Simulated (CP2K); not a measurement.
# C2H6FIn (SMILES C[CH](F)[InH2]) at revPBE-D3(BJ)/TZV2P-MOLOPT-PBE-GTH (core potential)

What is the energy change on altering one bond length of C2H6FIn at revPBE-D3(BJ)/TZV2P-MOLOPT-PBE-GTH (core potential)? 

The results are computed with CP2K 2026.2.

3 further runs of the same task are left out: 1 that didn't finish, 2 set aside as unsound or not needed.

### 1 The system as given

The species is C2H6FIn (10 atoms), meant as a singlet with charge 0. As SMILES, `C[CH](F)[InH2]`. The shape is that of a PBE0-D4/def2-TZVP optimisation.

Bond lengths: C1–C2 1.503 Å, C2–F3 1.414 Å, C2–In4 2.197 Å, C1–H5 1.095 Å, C1–H6 1.092 Å, C1–H7 1.094 Å, C2–H8 1.094 Å, In4–H9 1.729 Å, In4–H10 1.726 Å. Some angles: C1–C2–F3 108.7°, C1–C2–In4 116.7°, F3–C2–In4 102.3°, C1–C2–H8 110.5°, F3–C2–H8 105.8°, In4–C2–H8 111.9°, C2–C1–H5 111.0°, C2–C1–H6 111.9°, C2–C1–H7 109.8°, C2–In4–H9 117.1°.

### 2 The energy at revPBE-D3(BJ)/TZV2P-MOLOPT-PBE-GTH (core potential)

molecule.xyz reads:

```xyz
10

C     -0.140800     1.253600    -0.575200
C      0.633800     0.180000     0.137200
F      0.870200     0.597100     1.467800
In    -0.385200    -1.745500     0.423800
H      0.391300     2.210500    -0.541500
H     -1.131900     1.397600    -0.139100
H     -0.271900     0.979300    -1.626600
H      1.621200     0.055100    -0.315800
H     -2.079900    -1.696200     0.762700
H      0.493100    -3.231500     0.406600
```

calc.inp reads:

```
&GLOBAL
  PROJECT calc
  RUN_TYPE ENERGY
  PRINT_LEVEL MEDIUM
&END GLOBAL

&FORCE_EVAL
  METHOD Quickstep
  &DFT
    BASIS_SET_FILE_NAME BASIS_MOLOPT_UZH
    POTENTIAL_FILE_NAME POTENTIAL_UZH
    CHARGE 0
    MULTIPLICITY 1
    # Quickstep
    &QS
      METHOD GPW
      EPS_DEFAULT 1.0E-10
    &END QS
    &MGRID
      CUTOFF 400
      REL_CUTOFF 50
      NGRIDS 4
    &END MGRID
    # cluster boundary conditions
    &POISSON
      PERIODIC NONE
      POISSON_SOLVER MULTIPOLE
    &END POISSON
    &SCF
      SCF_GUESS ATOMIC
      EPS_SCF 1.0E-06
      MAX_SCF 50
      &OT ON
        MINIMIZER CG
        PRECONDITIONER FULL_ALL
      &END OT
      &OUTER_SCF
        EPS_SCF 1.0E-06
        MAX_SCF 5
      &END OUTER_SCF
    &END SCF
    &XC
      &XC_FUNCTIONAL
        &PBE
          PARAMETRIZATION REVPBE
        &END PBE
      &END XC_FUNCTIONAL
      &VDW_POTENTIAL
        POTENTIAL_TYPE PAIR_POTENTIAL
        &PAIR_POTENTIAL
          TYPE DFTD3(BJ)
          PARAMETER_FILE_NAME dftd3.dat
          REFERENCE_FUNCTIONAL revPBE
          R_CUTOFF 15
        &END PAIR_POTENTIAL
      &END VDW_POTENTIAL
    &END XC
    # extra output
    &PRINT
      &MOMENTS
        PERIODIC F
        REFERENCE COM
        MAX_MOMENT 1
      &END MOMENTS
      &MO_CUBES
        NLUMO 3
        NHOMO -1
        WRITE_CUBE F
      &END MO_CUBES
      &HIRSHFELD OFF
      &END HIRSHFELD
    &END PRINT
  &END DFT
  &SUBSYS
    # box in angstrom
    &CELL
      ABC [angstrom] 10.7 12.4 10.1
      PERIODIC NONE
    &END CELL
    &TOPOLOGY
      COORD_FILE_NAME molecule.xyz
      COORD_FILE_FORMAT XYZ
      &CENTER_COORDINATES
      &END CENTER_COORDINATES
    &END TOPOLOGY
    &KIND C
      BASIS_SET TZV2P-MOLOPT-PBE-GTH-q4
      POTENTIAL GTH-PBE-q4
    &END KIND
    &KIND F
      BASIS_SET TZV2P-MOLOPT-PBE-GTH-q7
      POTENTIAL GTH-PBE-q7
    &END KIND
    &KIND In
      BASIS_SET TZV2P-MOLOPT-PBE-GTH-q13
      POTENTIAL GTH-PBE-q13
    &END KIND
    &KIND H
      BASIS_SET TZV2P-MOLOPT-PBE-GTH-q1
      POTENTIAL GTH-PBE-q1
    &END KIND
  &END SUBSYS
&END FORCE_EVAL
```

The run is started by

```sh
OMP_NUM_THREADS=1 cp2k.psmp -i calc.inp -o calc.out
```

The log of the run:

```text
CP2K| version string:                                       CP2K version 2026.2
[...]
 GLOBAL| Method name                                                        CP2K
[...]
 GLOBAL| Run type                                                         ENERGY
[...]
 DFT| Spin restricted Kohn-Sham (RKS) calculation                            RKS
 DFT| Multiplicity                                                             1
[...]
 DFT| Charge                                                                   0
[...]
 FUNCTIONAL| PBE:
[...]
 QS| Method:                                                                 GPW
[...]
 QS| Density cutoff [a.u.]:                                                200.0
[...]
 QS| Relative density cutoff [a.u.]:                                        25.0
[...]
                             - Atoms:                                         10
[...]
                             - Spherical basis functions:                    212
[...]
 Number of electrons:                                                         34
[...]
     1 OT CG       0.15E+00    1.5     0.13509086       -92.2505130597 -9.23E+01
[...]
    22 OT CG       0.90E-01    1.5     0.00000059       -95.5026715640 -2.06E-10
  *** SCF run converged in    22 steps ***
[...]
  Overlap energy of the core charge distribution:               0.00000124130677
  Self energy of the core charge distribution:               -189.41679120998975
  Core Hamiltonian energy:                                     57.61124618416709
  Hartree energy:                                              54.09136827729136
  Exchange-correlation energy:                                -17.77309331997840
  Dispersion energy:                                           -0.01540273681520
  Total energy:                                               -95.50267156401813
[...]
                     Mulliken Population Analysis
 #  Atom  Element  Kind  Atomic population                           Net charge
       1     C        1          3.856809                              0.143191
       2     C        1          3.592189                              0.407811
       3     F        2          7.398714                             -0.398714
       4     In       3         12.650782                              0.349218
       5     H        4          1.029882                             -0.029882
       6     H        4          1.070401                             -0.070401
       7     H        4          1.068820                             -0.068820
       8     H        4          1.077733                             -0.077733
       9     H        4          1.128208                             -0.128208
      10     H        4          1.126461                             -0.126461
 # Total charge                             34.000000                  0.000000
[...]
  Dipole moment [Debye]
    X= -0.5830217E-01 Y=  0.7098287E-01 Z= -0.1762925E+01  Total=      1.7653166
[...]
 WARNING : did not converge in ot_eigensolver
 number of iterations          299  exceeded maximum
 current gradient / target gradient   2.8367452881215924E-004  /    1.0000000000000001E-005
[...]
 HOMO - LUMO gap [eV] :    3.372022
 ENERGY| Total FORCE_EVAL ( QS ) energy [hartree]            -95.502671564018129
[...]
```

Run time: 59 s. Hardware: 1 thread of Arm Neoverse V2, shared host; peak memory 1 GiB.

### 3 The distorted shape

molecule.xyz reads:

```xyz
10

C     -0.760493     2.112498    -1.145132
C      0.633800     0.180000     0.137200
F      0.870200     0.597100     1.467800
In    -0.385200    -1.745500     0.423800
H     -0.228393     3.069398    -1.111432
H     -1.751593     2.256498    -0.709032
H     -0.891593     1.838198    -2.196532
H      1.621200     0.055100    -0.315800
H     -2.079900    -1.696200     0.762700
H      0.493100    -3.231500     0.406600
```

molecule.inp reads:

```
&GLOBAL
 PROJECT_NAME molecule
 RUN_TYPE ENERGY
 PRINT_LEVEL MEDIUM
&END GLOBAL

&FORCE_EVAL
 METHOD QUICKSTEP
 &DFT
  BASIS_SET_FILE_NAME BASIS_MOLOPT_UZH
  POTENTIAL_FILE_NAME POTENTIAL_UZH
  &QS
   METHOD GPW
   EPS_DEFAULT 1.0E-10
  &END QS
  &MGRID
   CUTOFF 400
   REL_CUTOFF 50
   NGRIDS 4
  &END MGRID
  &POISSON
   PERIODIC NONE
   POISSON_SOLVER MULTIPOLE
  &END POISSON
  &SCF
   SCF_GUESS ATOMIC
   EPS_SCF 1.0E-06
   MAX_SCF 100
   ADDED_MOS 10
   &DIAGONALIZATION
    ALGORITHM STANDARD
   &END DIAGONALIZATION
   &MIXING
    METHOD BROYDEN_MIXING
    ALPHA 0.3
    NBUFFER 8
   &END MIXING
  &END SCF
  &XC
   &XC_FUNCTIONAL
    &PBE
     PARAMETRIZATION REVPBE
    &END PBE
   &END XC_FUNCTIONAL
   &VDW_POTENTIAL
    POTENTIAL_TYPE PAIR_POTENTIAL
    &PAIR_POTENTIAL
     TYPE DFTD3(BJ)
     PARAMETER_FILE_NAME dftd3.dat
     REFERENCE_FUNCTIONAL revPBE
     R_CUTOFF 15
    &END PAIR_POTENTIAL
   &END VDW_POTENTIAL
  &END XC
  &PRINT
   &MOMENTS
    PERIODIC F
    REFERENCE COM
    MAX_MOMENT 1
   &END MOMENTS
   &MO ON
    ENERGIES T
    OCCUPATION_NUMBERS T
    NDIGITS 6
    &EACH
     QS_SCF 0
    &END EACH
    ADD_LAST NUMERIC
   &END MO
   &HIRSHFELD OFF
   &END HIRSHFELD
  &END PRINT
 &END DFT
 &SUBSYS
  &CELL
   ABC 10.7 13.3 10.7
   PERIODIC NONE
  &END CELL
  &TOPOLOGY
   COORD_FILE_NAME molecule.xyz
   COORD_FILE_FORMAT XYZ
   &CENTER_COORDINATES
   &END CENTER_COORDINATES
  &END TOPOLOGY
  &KIND C
   BASIS_SET TZV2P-MOLOPT-PBE-GTH-q4
   POTENTIAL GTH-PBE-q4
  &END KIND
  &KIND F
   BASIS_SET TZV2P-MOLOPT-PBE-GTH-q7
   POTENTIAL GTH-PBE-q7
  &END KIND
  &KIND In
   BASIS_SET TZV2P-MOLOPT-PBE-GTH-q13
   POTENTIAL GTH-PBE-q13
  &END KIND
  &KIND H
   BASIS_SET TZV2P-MOLOPT-PBE-GTH-q1
   POTENTIAL GTH-PBE-q1
  &END KIND
 &END SUBSYS
&END FORCE_EVAL
```

The run is started by

```sh
OMP_NUM_THREADS=1 cp2k.psmp -i molecule.inp -o molecule.out
```

The log of the run (excerpt; [...] marks lines left out):

```text
CP2K| version string:                                       CP2K version 2026.2
[...]
 GLOBAL| Method name                                                        CP2K
[...]
 GLOBAL| Run type                                                         ENERGY
[...]
 DFT| Spin restricted Kohn-Sham (RKS) calculation                            RKS
 DFT| Multiplicity                                                             1
[...]
 DFT| Charge                                                                   0
[...]
 FUNCTIONAL| PBE:
[...]
 QS| Method:                                                                 GPW
[...]
 QS| Density cutoff [a.u.]:                                                200.0
[...]
 QS| Relative density cutoff [a.u.]:                                        25.0
[...]
                             - Atoms:                                         10
[...]
                             - Spherical basis functions:                    212
[...]
 Number of electrons:                                                         34
[...]
     1 NoMix/Diag. 0.30E+00    1.8     1.32489197       -94.8320064001 -9.48E+01
[...]
    27 Broy./Diag. 0.30E+00    2.3     0.00000048       -95.3686409872  5.59E-07
  *** SCF run converged in    27 steps ***
[...]
  Overlap energy of the core charge distribution:               0.00000122462136
  Self energy of the core charge distribution:               -189.41679120998975
  Core Hamiltonian energy:                                     57.10935046359118
  Hartree energy:                                              54.51643707064456
  Exchange-correlation energy:                                -17.56478418343459
  Dispersion energy:                                           -0.01285435267244
  Total energy:                                               -95.36864098723969
[...]
                     Mulliken Population Analysis
 #  Atom  Element  Kind  Atomic population                           Net charge
       1     C        1          4.035996                             -0.035996
       2     C        1          3.867139                              0.132861
       3     F        2          7.327099                             -0.327099
[...]
  Dipole moment [Debye]
    X=  0.1858052E+00 Y= -0.8793291E+00 Z= -0.1033481E+01  Total=      1.3696080
 ENERGY| Total FORCE_EVAL ( QS ) energy [hartree]            -95.368640987239687
[...]
```

It took 62 s on 1 thread of Arm Neoverse V2, shared host; peak memory 2.1 GiB.

### 4 Summary of results

At revPBE-D3(BJ)/TZV2P-MOLOPT-PBE-GTH (core potential):

| quantity | value |
| --- | --- |
| first shape: total energy | -95.50267 Eh |
| first shape: dipole moment | 1.77 D |
| first shape: HOMO energy | -5.79 eV |
| first shape: LUMO energy | -2.41 eV |
| first shape: HOMO–LUMO gap | 3.37 eV |
| first shape: dispersion energy | -40.44 kJ/mol |
| distorted shape: total energy | -95.36864 Eh |
| distorted shape: dipole moment | 1.37 D |
| distorted shape: HOMO energy | -5.50 eV |
| distorted shape: LUMO energy | -3.19 eV |
| distorted shape: HOMO–LUMO gap | 2.30 eV |
| distorted shape: dispersion energy | -33.75 kJ/mol |
| energy change with the C1–C2 bond stretched from 1.503 to 2.706 Å | 3.647 eV |

With the C1–C2 bond stretched from 1.503 to 2.706 Å the energy rises by 3.65 eV (352 kJ/mol). The first shape isn't relaxed at this level, so the change isn't measured from a minimum.
